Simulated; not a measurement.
# RuAs (zincblende): from the first guess to the electronic structure

Task: find the zero-pressure cell of RuAs (zincblende) and describe its electrons. The start comes from a prototype table, not from a measured structure.

Computed with an electronic-structure code (DFT r²SCAN, scalar-relativistic, plane waves, PAW (the target; the first runs use scalar-relativistic PBE), unless a step's input says otherwise).

2 further runs of the same task are left out: 1 that didn't finish, 1 set aside as unsound or not needed. Runs told in other sessions of the task aren't counted.

### 1 Starting point

Symmetry: F-43m, No. 216, cubic system. The conventional cell has a = 4.980 Å, b = 4.980 Å, c = 4.980 Å, α = 90.00°, β = 90.00°, γ = 90.00°. Ru (site symmetry -43m) is surrounded by 4 As at 2.16 Å. As (site symmetry -43m) is surrounded by 4 Ru at 2.16 Å.

Coordinates:

```
CELL_PARAMETERS angstrom
0.00000 2.48983 2.48983
2.48983 0.00000 2.48983
2.48983 2.48983 0.00000
ATOMIC_POSITIONS crystal
Ru 0.00000 0.00000 0.00000
As 0.25000 0.25000 0.25000
```

### 2 The first run (PBE, 8×8×8 mesh)

The input, input.yaml:

```yaml
crystal:
  lattice:
    - [0.0, 2.4898253131, 2.4898253131]
    - [2.4898253131, 0.0, 2.4898253131]
    - [2.4898253131, 2.4898253131, 0.0]
  atoms:
    - { symbol: Ru, position: [0.0, 0.0, 0.0] }
    - { symbol: As, position: [0.25, 0.25, 0.25] }
basis:
  ecutwfc: 420
  ecutrho_ratio: 4
kpoints:
  mp_grid: { grid: [8, 8, 8] }
hamiltonian:
  xc: pbe
scf:
  occupations: { method: gaussian, width: 0.05 }
output:
  forces: true
  stress: true
  eigenvalues: true
```

The run is started by

```
dft run input.yaml --threads 2 --pin off --max-ram 2662MiB --backend cpu --events-out ev --progress --plain --runs-dir out
```

What it wrote, cut to the lines that bear on the results:

```text
Warning: RAYON_NUM_THREADS=2 ignored (pool sized by the plan → 2); use --threads N
[...]
Pseudopotentials: kind: paw
Pseudopotential: Ru, paw, valence charge 16, recommended cutoff 420 eV (normal), Ru.paw
Pseudopotential: As, paw, valence charge 15, recommended cutoff 420 eV (normal), As.paw
Functional definition: PBE
[...]
Crystal: 2 atoms, lattice volume = 30.870 Å³
Basis set: ecut = 420 eV, 609 PW (Γ), exchange–correlation on 48×48×48 points (8 copies of the dense FFT grid, shifted against one another)
Bands: 20, of which v1, the nominal top of the filled ones, is band 16 counted from 1 (15 counted from 0)
Symmetry: 24 space group operations
Space group: F-43m (ITA 216), of the structure as read, at distance tolerance 3.1e-5 Å
k-points: 29 of 512 (time reversal used)
[...]
SCF iter   1: F=—  HF=-10732.889238 eV  |F-HF|=—  |Δ(HF+E_count)|=         —  Δρ=6.06e-3  dr2=3.85e-3  ethr=1.77e-3  ⟨swp⟩=5.8  Hψ=2731  notcnv=0
[...]
SCF iter   7: F=-10732.887960 eV  HF=-10732.887960 eV  |F-HF|=2.80e-8  |Δ(HF+E_count)|=  4.38e-10  Δρ=1.32e-5  dr2=5.26e-8  ethr=3.23e-10  ⟨swp⟩=6.3  Hψ=2614  notcnv=0
[...]
SCF converged after 7 iterations
Free energy (F): -10732.887960 eV
[...]
E sigma→0 (E₀):  -10732.886265 eV
Entropy (-TS):   -0.003390 eV (-1.695 meV/atom)
Fermi energy:    17.978085 eV
[...]
--- Forces (eV/Å), atoms counted from 1 ---
  atom   1  Ru     0.00000000     0.00000000     0.00000000
  atom   2  As    -0.00000000     0.00000000     0.00000000
[...]
--- Stress (GPa, compression-positive) ---
       67.721276      -0.000000       0.000000
        0.000000      67.721276      -0.000000
        0.000000      -0.000000      67.721276
  P = ⅓ Tr σ = 67.7213 GPa (677.213 kbar)
--- Band table (eV; the first three rows and the last of 29) ---
  k-point 0: bands = ["-54.5418", "-24.7650", "-24.7650", "-24.7650", "-18.0016", "-18.0016", "-17.9679", "-17.9679", "-17.9679", "4.0172", "12.4120", "12.4120", "12.4120", "15.8017", "15.8017", "22.8364", "24.9716", "24.9716", "24.9716", "28.1733"]
[...]
```

It took 1.1 s on 2 threads of Arm Neoverse V1, shared host; peak memory 0.29 GiB.

In short: volume 15.435 Å³/atom, pressure 67.72 GPa, metallic.

### 3 Stepping to 17.287 Å³/atom (PBE, 8×8×8 mesh)

input.yaml: that of step 2 with these lines changed.

```diff
@@ -2,5 +2,5 @@
   lattice:
-    - [0.0, 2.4898253131, 2.4898253131]
-    - [2.4898253131, 0.0, 2.4898253131]
-    - [2.4898253131, 2.4898253131, 0.0]
+    - [0.0, 2.5856806506, 2.5856806506]
+    - [2.5856806506, 0.0, 2.5856806506]
+    - [2.5856806506, 2.5856806506, 0.0]
   atoms:
```

The run is started by

```
dft run input.yaml --threads 2 --pin off --max-ram 2662MiB --backend cpu --events-out ev --progress --plain --runs-dir out
```

What it wrote, cut to the lines that bear on the results:

```text
Warning: RAYON_NUM_THREADS=2 ignored (pool sized by the plan → 2); use --threads N
[...]
Pseudopotentials: kind: paw
Pseudopotential: Ru, paw, valence charge 16, recommended cutoff 420 eV (normal), Ru.paw
Pseudopotential: As, paw, valence charge 15, recommended cutoff 420 eV (normal), As.paw
Functional definition: PBE
[...]
Crystal: 2 atoms, lattice volume = 34.574 Å³
Basis set: ecut = 420 eV, 645 PW (Γ), exchange–correlation on 50×50×50 points (8 copies of the dense FFT grid, shifted against one another)
Bands: 20, of which v1, the nominal top of the filled ones, is band 16 counted from 1 (15 counted from 0)
Symmetry: 24 space group operations
Space group: F-43m (ITA 216), of the structure as read, at distance tolerance 3.3e-5 Å
k-points: 29 of 512 (time reversal used)
[...]
SCF iter   1: F=—  HF=-10733.997519 eV  |F-HF|=—  |Δ(HF+E_count)|=         —  Δρ=3.25e-3  dr2=1.56e-3  ethr=1.77e-3  ⟨swp⟩=5.8  Hψ=2699  notcnv=0
[...]
SCF iter   7: F=-10733.997456 eV  HF=-10733.997456 eV  |F-HF|=4.07e-9  |Δ(HF+E_count)|=   1.91e-8  Δρ=1.07e-5  dr2=4.25e-8  ethr=3.23e-10  ⟨swp⟩=5.7  Hψ=2265  notcnv=0
[...]
SCF converged after 7 iterations
Free energy (F): -10733.997456 eV
[...]
E sigma→0 (E₀):  -10733.995666 eV
Entropy (-TS):   -0.003580 eV (-1.790 meV/atom)
Fermi energy:    15.491164 eV
[...]
--- Forces (eV/Å), atoms counted from 1 ---
  atom   1  Ru     0.00000000    -0.00000000     0.00000000
  atom   2  As    -0.00000000     0.00000000    -0.00000000
[...]
--- Stress (GPa, compression-positive) ---
       31.457552       0.000000       0.000000
        0.000000      31.457552      -0.000000
        0.000000      -0.000000      31.457552
  P = ⅓ Tr σ = 31.4576 GPa (314.576 kbar)
--- Band table (eV; the first three rows and the last of 29) ---
  k-point 0: bands = ["-56.8509", "-26.9998", "-26.9998", "-26.9998", "-20.2704", "-20.2704", "-20.2586", "-20.2586", "-20.2586", "2.3044", "10.5925", "10.5925", "10.5925", "13.6912", "13.6912", "19.9435", "21.8688", "21.8688", "21.8688", "24.8671"]
[...]
```

Wall time 1.2 s (2 threads of Arm Neoverse V1, shared host); peak memory 0.3 GiB.

This gives: volume 17.287 Å³/atom, pressure 31.46 GPa, metallic.

### 4 Volume 19.362 Å³/atom (PBE, 8×8×8 mesh)

input.yaml: that of step 3 with these lines changed.

```diff
@@ -2,5 +2,5 @@
   lattice:
-    - [0.0, 2.5856806506, 2.5856806506]
-    - [2.5856806506, 0.0, 2.5856806506]
-    - [2.5856806506, 2.5856806506, 0.0]
+    - [0.0, 2.6852263055, 2.6852263055]
+    - [2.6852263055, 0.0, 2.6852263055]
+    - [2.6852263055, 2.6852263055, 0.0]
   atoms:
```

The run is started by

```
dft run input.yaml --threads 2 --pin off --max-ram 2662MiB --backend cpu --events-out ev --progress --plain --runs-dir out
```

What it wrote, cut to the lines that bear on the results:

```text
Warning: RAYON_NUM_THREADS=2 ignored (pool sized by the plan → 2); use --threads N
[...]
Pseudopotentials: kind: paw
Pseudopotential: Ru, paw, valence charge 16, recommended cutoff 420 eV (normal), Ru.paw
Pseudopotential: As, paw, valence charge 15, recommended cutoff 420 eV (normal), As.paw
Functional definition: PBE
[...]
Crystal: 2 atoms, lattice volume = 38.723 Å³
Basis set: ecut = 420 eV, 749 PW (Γ), exchange–correlation on 54×54×54 points (8 copies of the dense FFT grid, shifted against one another)
Bands: 20, of which v1, the nominal top of the filled ones, is band 16 counted from 1 (15 counted from 0)
Symmetry: 24 space group operations
Space group: F-43m (ITA 216), of the structure as read, at distance tolerance 3.4e-5 Å
k-points: 29 of 512 (time reversal used)
[...]
SCF iter   1: F=—  HF=-10734.478858 eV  |F-HF|=—  |Δ(HF+E_count)|=         —  Δρ=1.87e-3  dr2=7.18e-4  ethr=1.77e-3  ⟨swp⟩=5.9  Hψ=2644  notcnv=0
[...]
SCF iter   6: F=-10734.479705 eV  HF=-10734.479705 eV  |F-HF|=1.91e-8  |Δ(HF+E_count)|=   4.17e-8  Δρ=7.36e-6  dr2=2.48e-8  ethr=3.23e-10  ⟨swp⟩=5.6  Hψ=1990  notcnv=0
[...]
SCF converged after 6 iterations
Free energy (F): -10734.479705 eV
[...]
E sigma→0 (E₀):  -10734.477929 eV
Entropy (-TS):   -0.003553 eV (-1.776 meV/atom)
Fermi energy:    13.281460 eV
[...]
--- Forces (eV/Å), atoms counted from 1 ---
  atom   1  Ru     0.00000000     0.00000000    -0.00000000
  atom   2  As    -0.00000000     0.00000000     0.00000000
[...]
--- Stress (GPa, compression-positive) ---
        8.032131       0.000000       0.000000
        0.000000       8.032131      -0.000000
        0.000000      -0.000000       8.032131
  P = ⅓ Tr σ = 8.0321 GPa (80.321 kbar)
--- Band table (eV; the first three rows and the last of 29) ---
  k-point 0: bands = ["-58.9379", "-29.0320", "-29.0320", "-29.0320", "-22.3498", "-22.3498", "-22.3482", "-22.3482", "-22.3482", "0.7782", "8.9627", "8.9627", "8.9627", "11.7841", "11.7841", "17.2921", "18.9622", "18.9622", "18.9622", "22.0126"]
[...]
```

Run time: 1.3 s. Hardware: 2 threads of Arm Neoverse V1, shared host; peak memory 0.31 GiB.

This gives: volume 19.362 Å³/atom, pressure 8.03 GPa, metallic.

### 5 Stepping to 20.508 Å³/atom (PBE, 8×8×8 mesh)

input.yaml: that of step 4 with these lines changed.

```diff
@@ -2,5 +2,5 @@
   lattice:
-    - [0.0, 2.6852263055, 2.6852263055]
-    - [2.6852263055, 0.0, 2.6852263055]
-    - [2.6852263055, 2.6852263055, 0.0]
+    - [0.0, 2.737220986, 2.737220986]
+    - [2.737220986, 0.0, 2.737220986]
+    - [2.737220986, 2.737220986, 0.0]
   atoms:
```

The run is started by

```
dft run input.yaml --threads 2 --pin off --max-ram 2662MiB --backend cpu --events-out ev --progress --plain --runs-dir out
```

What it wrote, cut to the lines that bear on the results:

```text
Warning: RAYON_NUM_THREADS=2 ignored (pool sized by the plan → 2); use --threads N
[...]
Pseudopotentials: kind: paw
Pseudopotential: Ru, paw, valence charge 16, recommended cutoff 420 eV (normal), Ru.paw
Pseudopotential: As, paw, valence charge 15, recommended cutoff 420 eV (normal), As.paw
Functional definition: PBE
[...]
Crystal: 2 atoms, lattice volume = 41.017 Å³
Basis set: ecut = 420 eV, 821 PW (Γ), exchange–correlation on 54×54×54 points (8 copies of the dense FFT grid, shifted against one another)
Bands: 20, of which v1, the nominal top of the filled ones, is band 16 counted from 1 (15 counted from 0)
Symmetry: 24 space group operations
Space group: F-43m (ITA 216), of the structure as read, at distance tolerance 3.4e-5 Å
k-points: 29 of 512 (time reversal used)
[...]
SCF iter   1: F=—  HF=-10734.531838 eV  |F-HF|=—  |Δ(HF+E_count)|=         —  Δρ=1.90e-3  dr2=1.07e-3  ethr=1.77e-3  ⟨swp⟩=6.0  Hψ=2642  notcnv=0
[...]
SCF iter   6: F=-10734.532895 eV  HF=-10734.532895 eV  |F-HF|=2.05e-8  |Δ(HF+E_count)|=   5.41e-8  Δρ=8.15e-6  dr2=2.93e-8  ethr=3.23e-10  ⟨swp⟩=5.5  Hψ=2271  notcnv=0
[...]
SCF converged after 6 iterations
Free energy (F): -10734.532895 eV
[...]
E sigma→0 (E₀):  -10734.531116 eV
Entropy (-TS):   -0.003558 eV (-1.779 meV/atom)
Fermi energy:    12.254291 eV
[...]
--- Forces (eV/Å), atoms counted from 1 ---
  atom   1  Ru     0.00000000     0.00000000    -0.00000000
  atom   2  As    -0.00000000     0.00000000    -0.00000000
[...]
--- Stress (GPa, compression-positive) ---
       -0.166725       0.000000       0.000000
        0.000000      -0.166725      -0.000000
        0.000000      -0.000000      -0.166725
  P = ⅓ Tr σ = -0.1667 GPa (-1.667 kbar)
--- Band table (eV; the first three rows and the last of 29) ---
  k-point 0: bands = ["-59.9144", "-29.9871", "-29.9871", "-29.9871", "-23.3350", "-23.3350", "-23.3350", "-23.3340", "-23.3340", "0.0664", "8.2028", "8.2028", "8.2028", "10.8891", "10.8891", "16.0336", "17.5748", "17.5748", "17.5748", "20.7082"]
[...]
```

Wall time 1.4 s (2 threads of Arm Neoverse V1, shared host); peak memory 0.32 GiB.

This gives: volume 20.508 Å³/atom, pressure -0.17 GPa, a metal on this mesh.

### 6 First run at r²SCAN

input.yaml: that of step 5 with these lines changed.

```diff
@@ -9,8 +9,8 @@
 basis:
-  ecutwfc: 420
+  ecutwfc: 500
   ecutrho_ratio: 4
 kpoints:
-  mp_grid: { grid: [8, 8, 8] }
+  mp_grid: { grid: [10, 10, 10] }
 hamiltonian:
-  xc: pbe
+  xc: r2scan
 scf:
```

The run is started by

```
dft run input.yaml --threads 2 --pin off --max-ram 2662MiB --backend cpu --events-out ev --progress --plain --runs-dir out
```

What it wrote, cut to the lines that bear on the results:

```text
Warning: RAYON_NUM_THREADS=2 ignored (pool sized by the plan → 2); use --threads N
[...]
Pseudopotentials: kind: paw
Pseudopotential: Ru, paw, valence charge 16, recommended cutoff 500 eV (meta_gga), Ru.paw
Pseudopotential: As, paw, valence charge 15, recommended cutoff 500 eV (meta_gga), As.paw
Functional definition: r2SCAN
[...]
Crystal: 2 atoms, lattice volume = 41.017 Å³
Basis set: ecut = 500 eV, 1037 PW (Γ), exchange–correlation on 120×120×120 points (64 copies of the dense FFT grid, shifted against one another)
Bands: 20, of which v1, the nominal top of the filled ones, is band 16 counted from 1 (15 counted from 0)
Symmetry: 24 space group operations
Space group: F-43m (ITA 216), of the structure as read, at distance tolerance 3.4e-5 Å
k-points: 47 of 1000 (time reversal used)
[...]
SCF iter   1: F=—  HF=-10755.147854 eV  |F-HF|=—  |Δ(HF+E_count)|=         —  Δρ=7.84e-3  dr2=1.08e-2  dr2_τ=2.40e-2  ethr=1.77e-3  ⟨swp⟩=6.0  Hψ=4289  notcnv=0
[...]
SCF iter   7: F=-10755.157247 eV  HF=-10755.157247 eV  |F-HF|=9.24e-9  |Δ(HF+E_count)|=   4.30e-7  Δρ=8.07e-6  dr2=9.34e-9  dr2_τ=1.10e-9  ethr=3.23e-10  ⟨swp⟩=7.6  Hψ=4452  notcnv=0
[...]
SCF converged after 7 iterations
Free energy (F): -10755.157247 eV
[...]
E sigma→0 (E₀):  -10755.156721 eV
Entropy (-TS):   -0.001052 eV (-0.526 meV/atom)
Fermi energy:    12.035104 eV
[...]
--- Forces (eV/Å), atoms counted from 1 ---
  atom   1  Ru     0.00000000     0.00000000     0.00000000
  atom   2  As    -0.00000000     0.00000000     0.00000000
[...]
--- Stress (GPa, compression-positive) ---
       -3.173188       0.000000       0.000000
        0.000000      -3.173188      -0.000000
        0.000000      -0.000000      -3.173188
  P = ⅓ Tr σ = -3.1732 GPa (-31.732 kbar)
--- Band table (eV; the first three rows and the last of 47) ---
  k-point 0: bands = ["-62.2149", "-31.5127", "-31.5127", "-31.5127", "-24.2302", "-24.2302", "-24.2302", "-24.2285", "-24.2285", "-0.5673", "7.8504", "7.8504", "7.8504", "10.6133", "10.6133", "16.4681", "17.6983", "17.6983", "17.6983", "21.0316"]
[...]
```

Wall time 4.4 s (2 threads of Arm Neoverse V1, shared host); peak memory 0.47 GiB.

This gives: volume 20.508 Å³/atom, pressure -3.17 GPa, a metal on this mesh.

### 7 Next volume: 20.074 Å³/atom

input.yaml: that of step 6 with these lines changed.

```diff
@@ -2,5 +2,5 @@
   lattice:
-    - [0.0, 2.737220986, 2.737220986]
-    - [2.737220986, 0.0, 2.737220986]
-    - [2.737220986, 2.737220986, 0.0]
+    - [0.0, 2.7177816624, 2.7177816624]
+    - [2.7177816624, 0.0, 2.7177816624]
+    - [2.7177816624, 2.7177816624, 0.0]
   atoms:
```

The run is started by

```
dft run input.yaml --threads 2 --pin off --max-ram 2662MiB --backend cpu --events-out ev --progress --plain --runs-dir out
```

What it wrote, cut to the lines that bear on the results:

```text
Warning: RAYON_NUM_THREADS=2 ignored (pool sized by the plan → 2); use --threads N
[...]
Pseudopotentials: kind: paw
Pseudopotential: Ru, paw, valence charge 16, recommended cutoff 500 eV (meta_gga), Ru.paw
Pseudopotential: As, paw, valence charge 15, recommended cutoff 500 eV (meta_gga), As.paw
Functional definition: r2SCAN
[...]
Crystal: 2 atoms, lattice volume = 40.149 Å³
Basis set: ecut = 500 eV, 965 PW (Γ), exchange–correlation on 120×120×120 points (64 copies of the dense FFT grid, shifted against one another)
Bands: 20, of which v1, the nominal top of the filled ones, is band 16 counted from 1 (15 counted from 0)
Symmetry: 24 space group operations
Space group: F-43m (ITA 216), of the structure as read, at distance tolerance 3.4e-5 Å
k-points: 47 of 1000 (time reversal used)
[...]
SCF iter   1: F=—  HF=-10755.157227 eV  |F-HF|=—  |Δ(HF+E_count)|=         —  Δρ=7.72e-3  dr2=1.10e-2  dr2_τ=2.45e-2  ethr=1.77e-3  ⟨swp⟩=5.9  Hψ=4303  notcnv=0
[...]
SCF iter   7: F=-10755.167149 eV  HF=-10755.167149 eV  |F-HF|=9.05e-9  |Δ(HF+E_count)|=   4.30e-7  Δρ=8.46e-6  dr2=1.05e-8  dr2_τ=1.24e-9  ethr=3.23e-10  ⟨swp⟩=7.7  Hψ=4456  notcnv=0
[...]
SCF converged after 7 iterations
Free energy (F): -10755.167149 eV
[...]
E sigma→0 (E₀):  -10755.166638 eV
Entropy (-TS):   -0.001021 eV (-0.510 meV/atom)
Fermi energy:    12.407623 eV
[...]
--- Forces (eV/Å), atoms counted from 1 ---
  atom   1  Ru     0.00000000     0.00000000    -0.00000000
  atom   2  As    -0.00000000     0.00000000    -0.00000000
[...]
--- Stress (GPa, compression-positive) ---
       -0.424941       0.000000       0.000000
        0.000000      -0.424941      -0.000000
        0.000000      -0.000000      -0.424941
  P = ⅓ Tr σ = -0.4249 GPa (-4.249 kbar)
--- Band table (eV; the first three rows and the last of 47) ---
  k-point 0: bands = ["-61.8564", "-31.1621", "-31.1621", "-31.1621", "-23.8702", "-23.8702", "-23.8702", "-23.8693", "-23.8693", "-0.3099", "8.1244", "8.1244", "8.1244", "10.9409", "10.9409", "16.9374", "18.2128", "18.2128", "18.2128", "21.5119"]
[...]
```

Run time: 4.3 s. Hardware: 2 threads of Arm Neoverse V1, shared host; peak memory 0.47 GiB.

Result: volume 20.074 Å³/atom, pressure -0.42 GPa, no gap.

### 8 Volume 20.012 Å³/atom

input.yaml: that of step 7 with these lines changed.

```diff
@@ -2,5 +2,5 @@
   lattice:
-    - [0.0, 2.7177816624, 2.7177816624]
-    - [2.7177816624, 0.0, 2.7177816624]
-    - [2.7177816624, 2.7177816624, 0.0]
+    - [0.0, 2.7149477228, 2.7149477228]
+    - [2.7149477228, 0.0, 2.7149477228]
+    - [2.7149477228, 2.7149477228, 0.0]
   atoms:
```

The run is started by

```
dft run input.yaml --threads 2 --pin off --max-ram 2662MiB --backend cpu --events-out ev --progress --plain --runs-dir out
```

What it wrote, cut to the lines that bear on the results:

```text
Warning: RAYON_NUM_THREADS=2 ignored (pool sized by the plan → 2); use --threads N
[...]
Pseudopotentials: kind: paw
Pseudopotential: Ru, paw, valence charge 16, recommended cutoff 500 eV (meta_gga), Ru.paw
Pseudopotential: As, paw, valence charge 15, recommended cutoff 500 eV (meta_gga), As.paw
Functional definition: r2SCAN
[...]
Crystal: 2 atoms, lattice volume = 40.023 Å³
Basis set: ecut = 500 eV, 965 PW (Γ), exchange–correlation on 120×120×120 points (64 copies of the dense FFT grid, shifted against one another)
Bands: 20, of which v1, the nominal top of the filled ones, is band 16 counted from 1 (15 counted from 0)
Symmetry: 24 space group operations
Space group: F-43m (ITA 216), of the structure as read, at distance tolerance 3.4e-5 Å
k-points: 47 of 1000 (time reversal used)
[...]
SCF iter   1: F=—  HF=-10755.157303 eV  |F-HF|=—  |Δ(HF+E_count)|=         —  Δρ=7.70e-3  dr2=1.10e-2  dr2_τ=2.46e-2  ethr=1.77e-3  ⟨swp⟩=5.9  Hψ=4312  notcnv=0
[...]
SCF iter   7: F=-10755.167306 eV  HF=-10755.167306 eV  |F-HF|=3.86e-9  |Δ(HF+E_count)|=   3.77e-7  Δρ=7.87e-6  dr2=1.04e-8  dr2_τ=1.74e-9  ethr=3.23e-10  ⟨swp⟩=7.7  Hψ=4506  notcnv=0
[...]
SCF converged after 7 iterations
Free energy (F): -10755.167306 eV
[...]
E sigma→0 (E₀):  -10755.166798 eV
Entropy (-TS):   -0.001016 eV (-0.508 meV/atom)
Fermi energy:    12.462833 eV
[...]
--- Forces (eV/Å), atoms counted from 1 ---
  atom   1  Ru     0.00000000     0.00000000     0.00000000
  atom   2  As    -0.00000000     0.00000000     0.00000000
[...]
--- Stress (GPa, compression-positive) ---
        0.000924      -0.000000       0.000000
        0.000000       0.000924      -0.000000
        0.000000      -0.000000       0.000924
  P = ⅓ Tr σ = 0.0009 GPa (0.009 kbar)
--- Band table (eV; the first three rows and the last of 47) ---
  k-point 0: bands = ["-61.8033", "-31.1103", "-31.1103", "-31.1103", "-23.8169", "-23.8169", "-23.8169", "-23.8162", "-23.8162", "-0.2718", "8.1650", "8.1650", "8.1650", "10.9894", "10.9894", "17.0068", "18.2888", "18.2888", "18.2888", "21.5833"]
[...]
```

It took 4.3 s on 2 threads of Arm Neoverse V1, shared host; peak memory 0.47 GiB.

This gives: volume 20.012 Å³/atom, pressure 0.00 GPa, a metal on this mesh.

### 9 The way to zero pressure

| step | level | mesh | relaxed | volume (Å³/atom) | pressure (GPa) |
| --- | --- | --- | --- | --- | --- |
| 2 | PBE | 8×8×8 | nothing | 15.435 | 67.72 |
| 3 | PBE | 8×8×8 | nothing | 17.287 | 31.46 |
| 4 | PBE | 8×8×8 | nothing | 19.362 | 8.03 |
| 5 | PBE | 8×8×8 | nothing | 20.508 | -0.17 |
| 6 | r²SCAN | 10×10×10 | nothing | 20.508 | -3.17 |
| 7 | r²SCAN | 10×10×10 | nothing | 20.074 | -0.42 |
| 8 | r²SCAN | 10×10×10 | nothing | 20.012 | 0.00 |

The cell before and after:

| cell as typed | before | after | change |
| --- | --- | --- | --- |
| a (Å) | 3.521 | 3.840 | +9.0 % |
| b (Å) | 3.521 | 3.840 | +9.0 % |
| c (Å) | 3.521 | 3.840 | +9.0 % |
| volume (Å³/atom) | 15.435 | 20.012 | +29.7 % |
| shortest distance (Å) | 2.156 | 2.351 | +9.0 % |
| space group | F-43m | F-43m | same |

[end of part 1 of 2]
